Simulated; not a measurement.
# RbAs2Rh2: the cost of one run

Program: an electronic-structure code. Level of theory: DFT PBE, scalar-relativistic, plane waves, PAW. These are calculated values, not measurements.

### 1 The starting structure

The structure is trigonal, space group P-3m1 (No. 164). The conventional cell has a = 4.446 Å, b = 4.446 Å, c = 6.975 Å, α = 90.00°, β = 90.00°, γ = 120.00°. Rb (site symmetry -3m) has 6 As at 3.14 Å and 6 Rh at 3.57 Å as nearest neighbours. As (site symmetry 3m) has 4 Rh at 2.65 to 2.68 Å and 3 Rb at 3.14 Å as nearest neighbours. Rh (site symmetry 3m) has 4 As at 2.65 to 2.68 Å as nearest neighbours.

Structure file:

```
Rb As Rh
1.0
     4.44612    0.00000    0.00000
    -2.22306    3.85045    0.00000
     0.00000    0.00000    6.97494
Rb As Rh
1 2 2
Cartesian
  0.0000 0.0000 0.0000
  0.0000 2.5670 1.8128
  2.2231 1.2835 5.1622
  0.0000 2.5670 4.4947
  2.2231 1.2835 2.4803
```

(A quick probe on a coarse mesh, which set the mesh and smearing, is not shown.)

### 3 Rough relaxation on the coarse mesh

File input.yaml:

```yaml
crystal:
  lattice:
    - [4.4461166175, 0.0, 0.0]
    - [-2.2230583088, 3.8504499389, 0.0]
    - [0.0, 0.0, 6.9749423354]
  atoms:
    - { symbol: Rb, position: [0.0, 0.0, 0.0] }
    - { symbol: As, position: [0.3333333333, 0.6666666667, 0.2599] }
    - { symbol: As, position: [0.6666666667, 0.3333333333, 0.7401] }
    - { symbol: Rh, position: [0.3333333333, 0.6666666667, 0.6444] }
    - { symbol: Rh, position: [0.6666666667, 0.3333333333, 0.3556] }
basis:
  ecutwfc: 420
kpoints:
  mp_grid: { grid: [6, 6, 4] }
hamiltonian:
  xc: pbe
scf:
  occupations: { method: gaussian, width: 0.1 }
  lower_state_search: "off"
output:
  forces: true
  stress: true
  eigenvalues: true
relax:
  adjacent_minimum: "off"
  f_tol: 0.04
  max_steps: 70
  cell: { stress_tol: 0.4 }
```

The run is started by

```
dft run input.yaml --threads 1 --pin off --max-ram 2560MiB --backend cpu --events-out ev --progress --plain --runs-dir out
```

Q: Estimate wall time and peak memory on 1 thread of Arm Neoverse V1, shared host.

About 91 s, with a peak of 0.44 GiB.
